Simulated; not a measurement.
# AlGeO (doublet): relaxing a cheap start

The runs use an electronic-structure code, Gaussian basis; UKS PBE0/def2-TZVP.

### Step 1. Where the work starts

3 atoms, charge 0, spin multiplicity 2.

Atoms are counted from 1 here; the program's logs count them from 0.

Bond lengths: Ge1–Al2 2.489 Å, Al2–O3 1.580 Å. Angles: Ge1–Al2–O3 180.0°.

As a file:

```
Ge    0.0000    0.0000   -2.1856
Al    0.0000    0.0000    0.3030
O     0.0000    0.0000    1.8826
```

The start was built by rule and, where that kept it together, relaxed with GFN2-xTB. Sticks and bond lists go by distance. No spin-orbit coupling is included. 

### Step 2. The run

File in.yaml:

```yaml
crystal:
  periodic: [false, false, false]
  atoms:
    - {symbol: Ge, position_ang: [0.000000, 0.000000, -2.185609]}
    - {symbol: Al, position_ang: [0.000000, 0.000000, 0.303049]}
    - {symbol: O, position_ang: [0.000000, 0.000000, 1.882560]}
basis:
  gaussian: {orbitals: def2-TZVP}
magnetization: {spin_polarized: true, initial_magnetization: 1}
hamiltonian: {xc: pbe0}
relax: {f_tol: 0.004, max_steps: 80}
```

Launch:

```console
$ dft run in.yaml --threads 1 --pin off --events-out ev --progress --plain --max-ram 2176MiB
```

**Question.** How long does this run take on 1 thread of Arm Neoverse V1, shared host, and how much memory does it need?

About 70 s, with a peak of 0.41 GiB.
